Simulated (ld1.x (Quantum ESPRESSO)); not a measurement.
# Pseudopotential generation for Sn: PAW, PBE

Do these settings give a usable potential? It is generated, then checked for transferability, scattering, ghosts and hardness.

Method: ld1.x (Quantum ESPRESSO) 7.5, PBE, scalar-relativistic.

## Step 1: The atom and the settings

The settings as typed:

| Property | Result |
| --- | --- |
| element | tin (Sn, Z = 50) |
| type | PAW |
| frozen core | [Kr] |
| valence charge | 14 |
| reference configuration | 4d10 5s2 5p2 |
| partial waves | 5s (bound): rcut 1.40, rcutus 1.85 bohr; 5s channel at 1.85 Ry: rcut 1.40, rcutus 1.85 bohr; 5p (bound): rcut 2.20, rcutus 2.70 bohr; 5p channel at 0.05 Ry: rcut 2.20, rcutus 2.70 bohr; 4d (bound): rcut 0.95, rcutus 1.25 bohr; 4d channel at 0.05 Ry: rcut 0.95, rcutus 1.25 bohr |
| local potential | all-electron potential smoothed inside 2.45 bohr (lloc = -1) |
| core correction | Bessel-smoothed model core, default radius (core density twice the valence density) |
| augmentation charge | BESSEL, radius 0.75 bohr |

The outer shells as boxes (Hund's rule for the drawing; the calculation is spin-unpolarised):

```
[Kr] core
4d [↑↓][↑↓][↑↓][↑↓][↑↓]
5s [↑↓]
5p [↑ ][↑ ][  ]
```

The nodes and maxima of the atom's own shells, from an earlier all-electron run, set the scale for the radii.

All-electron outer shells of the reference configuration (PBE, scalar-relativistic, ld1.x):

| shell | level (eV) | outermost node (bohr) | outermost maximum (bohr) |
| --- | --- | --- | --- |
| 4s | -133.93 | 0.40 | 0.74 |
| 4p | -89.70 | 0.41 | 0.79 |
| 4d | -25.84 | 0.39 | 0.88 |
| 5s | -10.55 | 0.98 | 2.01 |
| 5p | -3.69 | 1.09 | 2.55 |

## Step 2: The generation run

The input, Sn.in:

```
 &input
   title='Sn', zed=50., rel=1, dft='PBE', iswitch=3,
   config='[Kr] 4d10 5s2 5p2',
   nld=3, rlderiv=2.95, eminld=-4.0, emaxld=5.0, deld=0.02
 /
 &inputp
   pseudotype=3, lpaw=.true., tm=.true., lloc=-1, rcloc=2.45,
   nlcc=.true., new_core_ps=.true.,
   which_augfun='BESSEL', rmatch_augfun=0.75,
   file_pseudopw='Sn.UPF', file_wfcaegen='ae.wfc', file_wfcncgen='nc.wfc', file_beta='beta', file_chi='chi', file_wfcusgen='us.wfc'
 /
6
5S  1  0   2.00   0.00  1.40  1.85  0.0
5S  1  0   0.00   1.85  1.40  1.85  0.0
5P  2  1   2.00   0.00  2.20  2.70  0.0
5P  2  1   0.00   0.05  2.20  2.70  0.0
4D  3  2  10.00   0.00  0.95  1.25  0.0
4D  3  2   0.00   0.05  0.95  1.25  0.0
 &test
   configts(1)='4d10 5s2 5p2'
 /
```

On the command line:

```console
$ ld1.x < Sn.in > Sn.out
```

What the program wrote to Sn.out (without the banner and most projector matrices):

```text
     Program LD1 v.7.5
     --------------------------- All-electron run ----------------------------

     Sn
     scalar relativistic calculation

     atomic number is 50.00
     dft =PBE   lsd =0 sic =0 latt =0  beta=0.20 tr2=1.0E-14
     Exchange-correlation= PBE
                           (   1   4   3   4   0   0   0)
     mesh =1243 r(mesh) = 100.78374 a.u. xmin = -7.00 dx = 0.01250
     1 Ry =  13.60569312 eV, c = 137.03599908

     n l     nl                  e(Ry)          e(Ha)          e(eV)
     1 0     1S 1( 2.00)     -2132.5094     -1066.2547    -29014.2686
     2 0     2S 1( 2.00)      -321.9321      -160.9660     -4380.1088
     2 1     2P 1( 6.00)      -288.9932      -144.4966     -3931.9523
     3 0     3S 1( 2.00)       -62.1247       -31.0624      -845.2497
     3 1     3P 1( 6.00)       -51.3616       -25.6808      -698.8107
     4 0     4S 1( 2.00)        -9.8437        -4.9218      -133.9301
     4 1     4P 1( 6.00)        -6.5928        -3.2964       -89.7001
     3 2     3D 1(10.00)       -34.7961       -17.3980      -473.4246
     4 2     4D 1(10.00)        -1.8991        -0.9496       -25.8391
     5 0     5S 1( 2.00)        -0.7753        -0.3877       -10.5488
     5 1     5P 1( 2.00)        -0.2715        -0.1358        -3.6941

     final scf error:  8.2E-15 reached in  31 iterations

     Etot =  -12354.410875 Ry,   -6177.205437 Ha, -168090.323077 eV

     Ekin =   12899.149735 Ry,    6449.574868 Ha,  175501.872843 eV
     Encl =  -29875.374000 Ry,  -14937.687000 Ha, -406475.170578 eV
     Eh   =    4951.344976 Ry,    2475.672488 Ha,   67366.480290 eV
     Exc  =    -329.531586 Ry,    -164.765793 Ha,   -4483.505633 eV

     normalization and overlap integrals

     s(1S/1S) =  1.000000  <r> =   0.0291  <r2> =    0.0011  r(max) =   0.0188
     s(2S/2S) =  1.000000  <r> =   0.1255  <r2> =    0.0186  r(max) =   0.1054
     s(2P/2P) =  1.000000  <r> =   0.1096  <r2> =    0.0147  r(max) =   0.0853
     s(3S/3S) =  1.000000  <r> =   0.3393  <r2> =    0.1317  r(max) =   0.3090
     s(3P/3P) =  1.000000  <r> =   0.3377  <r2> =    0.1323  r(max) =   0.3013
     s(4S/4S) =  1.000000  <r> =   0.8186  <r2> =    0.7582  r(max) =   0.7412
     s(4P/4P) =  1.000000  <r> =   0.8859  <r2> =    0.8969  r(max) =   0.7890
     s(3D/3D) =  1.000000  <r> =   0.3146  <r2> =    0.1175  r(max) =   0.2498
     s(4D/4D) =  1.000000  <r> =   1.0991  <r2> =    1.4383  r(max) =   0.8829
     s(5S/5S) =  1.000000  <r> =   2.3966  <r2> =    6.5684  r(max) =   2.0147
     s(5P/5P) =  1.000000  <r> =   3.2510  <r2> =   12.4120  r(max) =   2.5548

     ------------------------ End of All-electron run ------------------------

     --------------------- Generating PAW atomic setup --------------------

      Generating local potential from pseudized AE potential:
      Matching radius rcloc =   2.4500

      Local pseudo, rcloc= 2.430 Estimated cut-off energy=     4.17 Ry

      Computing core charge for nlcc:

       r > 0.65 : true rho core
      Core charge pseudized with two Bessel functions
      Integrated core pseudo-charge :  14.17
      Wfc-us  5S rcutus= 1.846  Estimated cut-off energy=    12.55 Ry
      Wfc-us  5S rcutus= 1.846  Estimated cut-off energy=    16.41 Ry
      Wfc-us  5P rcutus= 2.686  Estimated cut-off energy=    10.46 Ry
      Wfc-us  5P rcutus= 2.686  Estimated cut-off energy=    11.06 Ry
      Wfc-us  4D rcutus= 1.237  Estimated cut-off energy=    75.57 Ry
      Wfc-us  4D rcutus= 1.237  Estimated cut-off energy=    84.34 Ry

     Required augmentation: BESSEL   radius:    0.750000
     Suggested rho cutoff for augmentation: 176.28 Ry

     Estimated PAW energy = -441.783070 Ryd

     The PAW screened D coefficients
     0.47187     0.58384     0.00000     0.00000     0.00000     0.00000
     0.58384     0.70982     0.00000     0.00000     0.00000     0.00000
     0.00000     0.00000     0.34026     0.29246     0.00000     0.00000
     0.00000     0.00000     0.29246     0.25185     0.00000     0.00000
     0.00000     0.00000     0.00000     0.00000    -6.93491    -4.24989
     0.00000     0.00000     0.00000     0.00000    -4.24989    -2.70241

     The PAW descreened D coefficients (US)
     0.24885     0.27075     0.00000     0.00000     0.00000     0.00000
     0.27075     0.29162     0.00000     0.00000     0.00000     0.00000
     0.00000     0.00000    -0.47155    -0.40642     0.00000     0.00000
     0.00000     0.00000    -0.40642    -0.35035     0.00000     0.00000
     0.00000     0.00000     0.00000     0.00000    -6.65563    -4.01793
     0.00000     0.00000     0.00000     0.00000    -4.01793    -2.52187

     ------------------- End of pseudopotential generation -------------------

     [... the all-electron block is printed once more ...]


     Computing logarithmic derivative in   2.94983
     Computing logarithmic derivative in   2.94983
     Computing the partial wave expansion
     R is outside the sphere for l=    0 j= 0.00
     R is outside the sphere for l=    0 j= 0.00
     R is outside the sphere for l=    1 j= 0.00
     R is outside the sphere for l=    1 j= 0.00
     R is outside the sphere for l=    2 j= 0.00
     R is outside the sphere for l=    2 j= 0.00

     ---------------------- Testing the pseudopotential ----------------------

     Sn
     scalar relativistic calculation

     atomic number is 50.00   valence charge is 14.00
     dft = SLA  PW   PBX  PBC   lsd =0 sic =0 latt =0  beta=0.20 tr2=1.0E-14
     mesh =1243 r(mesh) = 100.78374 xmin = -7.00 dx = 0.01250

     n l     nl             e AE (Ry)        e PS (Ry)    De AE-PS (Ry)
     3 2     4D   1(10.00)       -1.89914       -1.89914       -0.00000
     1 0     5S   1( 2.00)       -0.77532       -0.77533        0.00000
     2 1     5P   1( 2.00)       -0.27151       -0.27151        0.00000

     eps = 1.5E-15  iter =  3

     Etot =  -12354.410875 Ry,   -6177.205437 Ha, -168090.323077 eV
     Etotps =  -441.783071 Ry,    -220.891536 Ha,   -6010.764897 eV

     Ekin =     256.116764 Ry,     128.058382 Ha,    3484.646097 eV
     Encl =    -489.161408 Ry,    -244.580704 Ha,   -6655.379999 eV
     Ehrt =     120.793158 Ry,      60.396579 Ha,    1643.474636 eV
     Ecxc =    -329.531586 Ry,    -164.765793 Ha,   -4483.505632 eV
     (Ecc =     -34.832778 Ry,     -17.416389 Ha,    -473.924084 eV)

     ---------------------- End of pseudopotential test ----------------------
```

Run time: 2.1 s. Hardware: 1 thread of Neoverse-V1, shared host. (Generation and the later configuration tests together.)

Partial waves on a coarse radial grid (AE all-electron, PS pseudo):

| r (bohr) | 5s AE | 5s PS |
| --- | --- | --- |
| 0.135 | -0.0334 | 0.0131 |
| 0.270 | 0.2224 | 0.0306 |
| 0.405 | -0.0379 | 0.0566 |
| 0.540 | -0.2931 | 0.0938 |
| 0.675 | -0.3475 | 0.1437 |
| 0.810 | -0.2411 | 0.2062 |
| 0.945 | -0.0578 | 0.2793 |
| 1.080 | 0.1400 | 0.3598 |
| 1.215 | 0.3189 | 0.4430 |
| 1.350 | 0.4650 | 0.5238 |
| 1.485 | 0.5753 | 0.5969 |
| 1.620 | 0.6524 | 0.6574 |
| 1.755 | 0.7010 | 0.7013 |
| 1.890 | 0.7262 | 0.7262 |
| 2.025 | 0.7327 | 0.7327 |
| 2.160 | 0.7250 | 0.7250 |
| 2.295 | 0.7065 | 0.7065 |
| 2.430 | 0.6802 | 0.6802 |
| 2.565 | 0.6484 | 0.6484 |
| 2.700 | 0.6131 | 0.6131 |
| 2.835 | 0.5758 | 0.5758 |
| 2.970 | 0.5376 | 0.5376 |
| 3.105 | 0.4994 | 0.4994 |
| 3.240 | 0.4620 | 0.4620 |
| 3.375 | 0.4257 | 0.4257 |
| 3.510 | 0.3911 | 0.3911 |

[end of part 1 of 2]
